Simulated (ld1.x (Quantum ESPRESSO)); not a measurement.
# A TM potential for oxygen, from input to tests

Task: generate the file, and judge it by its errors in other configurations, its logarithmic derivatives, its ghosts and its cutoff.

Method: ld1.x (Quantum ESPRESSO) 7.5, LDA (PW92), scalar-relativistic.

## 1. The design

Typed settings, in words:

* element: oxygen (O, Z = 8)
* type: norm-conserving Troullier–Martins (Kleinman–Bylander form)
* frozen core: [He]
* valence charge: 6
* reference configuration: 2s2 2p4
* partial waves: 2s (bound): rc 0.85 bohr; 2p (bound): rc 1.15 bohr; 3d channel at 0.35 Ry: rc 1.05 bohr
* local potential: the d channel
* core correction: a·sin(br)/r model core, default radius (core density twice the valence density)

The nodes and maxima of the atom's own shells, from an earlier all-electron run, set the scale for the radii.

All-electron outer shells of the reference configuration (LDA (PW92), scalar-relativistic, ld1.x):

| shell | level (eV) | outermost node (bohr) | outermost maximum (bohr) |
| --- | --- | --- | --- |
| 1s | -510.87 | – | 0.13 |
| 2s | -23.75 | 0.28 | 0.88 |
| 2p | -9.20 | – | 0.82 |

## 2. Generating the potential

O.in reads:

```
 &input
   title='O', zed=8., rel=1, dft='PW', iswitch=3,
   config='[He] 2s2 2p4 3d-2',
   nld=3, rlderiv=1.25, eminld=-4.0, emaxld=5.0, deld=0.02
 /
 &inputp
   pseudotype=2, tm=.true., lloc=2,
   nlcc=.true.,
   file_pseudopw='O.UPF', file_wfcaegen='ae.wfc', file_wfcncgen='nc.wfc', file_beta='beta', file_chi='chi'
 /
3
2S  1  0   2.00   0.00  0.85  0.85  0.0
2P  2  1   4.00   0.00  1.15  1.15  0.0
3D  3  2  -2.00   0.35  1.05  1.05  0.0
 &test
   configts(1)='2s2 2p4'
 /
```

Command:

```sh
$ ld1.x < O.in > O.out
```

The output, O.out (without the banner and most projector matrices):

```text
     Program LD1 v.7.5
     --------------------------- All-electron run ----------------------------

     O
     scalar relativistic calculation

     atomic number is  8.00
     dft =PW   lsd =0 sic =0 latt =0  beta=0.20 tr2=1.0E-14
     Exchange-correlation= PW
                           (   1   4   0   0   0   0   0)
     mesh =1095 r(mesh) =  99.04343 a.u. xmin = -7.00 dx = 0.01250
     1 Ry =  13.60569312 eV, c = 137.03599908

     n l     nl                  e(Ry)          e(Ha)          e(eV)
     1 0     1S 1( 2.00)       -37.5480       -18.7740      -510.8670
     2 0     2S 1( 2.00)        -1.7458        -0.8729       -23.7535
     2 1     2P 1( 4.00)        -0.6760        -0.3380        -9.1976

     final scf error:  1.3E-15 reached in  28 iterations

     Etot =    -149.052510 Ry,     -74.526255 Ha,   -2027.962713 eV

     Ekin =     148.546932 Ry,      74.273466 Ha,    2021.083973 eV
     Encl =    -354.760019 Ry,    -177.380009 Ha,   -4826.755947 eV
     Eh   =      72.705171 Ry,      36.352585 Ha,     989.204239 eV
     Exc  =     -15.544594 Ry,      -7.772297 Ha,    -211.494978 eV

     normalization and overlap integrals

     s(1S/1S) =  1.000000  <r> =   0.2007  <r2> =    0.0544  r(max) =   0.1298
     s(2S/2S) =  1.000000  <r> =   1.1472  <r2> =    1.6041  r(max) =   0.8786
     s(2P/2P) =  1.000000  <r> =   1.2642  <r2> =    2.1308  r(max) =   0.8151

     ------------------------ End of All-electron run ------------------------

     --------------------- Generating NC pseudopotential ---------------------

      Generating local pot.: lloc=2, matching radius rcloc =   1.0500

      Computing core charge for nlcc:

       r > 0.34 : true rho core
       r < 0.34 : rho core = a sin(br)/r    a=  12.62  b=   7.53

      Integrated core pseudo-charge :   0.84

      Wfc   2S  rcut= 0.857  Using Troullier-Martins method

      Wfc   2P  rcut= 1.157  Using Troullier-Martins method

     ------------------- End of pseudopotential generation -------------------

     [... the all-electron block is printed once more ...]


     Computing logarithmic derivative in   1.25461
     Computing logarithmic derivative in   1.25461
     Computing the partial wave expansion
     R is outside the sphere for l=    0 j= 0.00
     R is outside the sphere for l=    1 j= 0.00
       no projector for channel:   2

     ---------------------- Testing the pseudopotential ----------------------

     O
     scalar relativistic calculation

     atomic number is  8.00   valence charge is  6.00
     dft =PW   lsd =0 sic =0 latt =0  beta=0.20 tr2=1.0E-14
     mesh =1095 r(mesh) =  99.04343 xmin = -7.00 dx = 0.01250

     n l     nl             e AE (Ry)        e PS (Ry)    De AE-PS (Ry)
     1 0     2S   1( 2.00)       -1.74585       -1.74589        0.00004
     2 1     2P   1( 4.00)       -0.67601       -0.67602        0.00001

     eps = 4.8E-15  iter =  4

     Etot =    -149.052510 Ry,     -74.526255 Ha,   -2027.962713 eV
     Etotps =   -33.396158 Ry,     -16.698079 Ha,    -454.377873 eV

     Ekin =      22.147229 Ry,      11.073614 Ha,     301.328400 eV
     Encl =     -75.031146 Ry,     -37.515573 Ha,   -1020.850746 eV
     Ehrt =      27.200675 Ry,      13.600338 Ha,     370.084039 eV
     Ecxc =      -8.539818 Ry,      -4.269909 Ha,    -116.190141 eV
     (Ecc =      -1.824174 Ry,      -0.912087 Ha,     -24.819158 eV)
     Epseu=       0.826902 Ry,       0.413451 Ha,      11.250575 eV

     ---------------------- End of pseudopotential test ----------------------
```

Run time: 0.7 s. Hardware: 1 thread, shared host. This counts the later configuration tests of the new file too.

All-electron and pseudo partial waves u(r) = r·R(r), from the program's wave files:

```tsv
r (bohr)	2s AE	2s PS	2p AE	2p PS
0.057	-0.3577	0.0550	0.0396	0.0177
0.115	-0.4183	0.1128	0.1300	0.0704
0.172	-0.3241	0.1734	0.2377	0.1512
0.230	-0.1562	0.2408	0.3496	0.2552
0.288	0.0361	0.3155	0.4544	0.3712
0.345	0.2225	0.3970	0.5459	0.4866
0.402	0.3926	0.4858	0.6241	0.5939
0.460	0.5424	0.5809	0.6898	0.6876
0.518	0.6666	0.6757	0.7421	0.7609
0.575	0.7639	0.7619	0.7815	0.8119
0.632	0.8384	0.8350	0.8100	0.8438
0.690	0.8932	0.8915	0.8294	0.8599
0.747	0.9291	0.9287	0.8403	0.8638
0.805	0.9500	0.9499	0.8443	0.8598
0.862	0.9576	0.9576	0.8423	0.8510
0.920	0.9547	0.9547	0.8355	0.8394
0.977	0.9433	0.9433	0.8249	0.8261
1.035	0.9249	0.9249	0.8109	0.8111
1.092	0.9014	0.9014	0.7946	0.7947
1.150	0.8735	0.8735	0.7762	0.7762
1.208	0.8427	0.8427	0.7562	0.7562
1.265	0.8103	0.8103	0.7355	0.7355
1.322	0.7766	0.7766	0.7140	0.7140
1.380	0.7416	0.7416	0.6917	0.6917
1.438	0.7064	0.7064	0.6691	0.6691
1.495	0.6719	0.6719	0.6469	0.6469
```

[end of part 1 of 2]
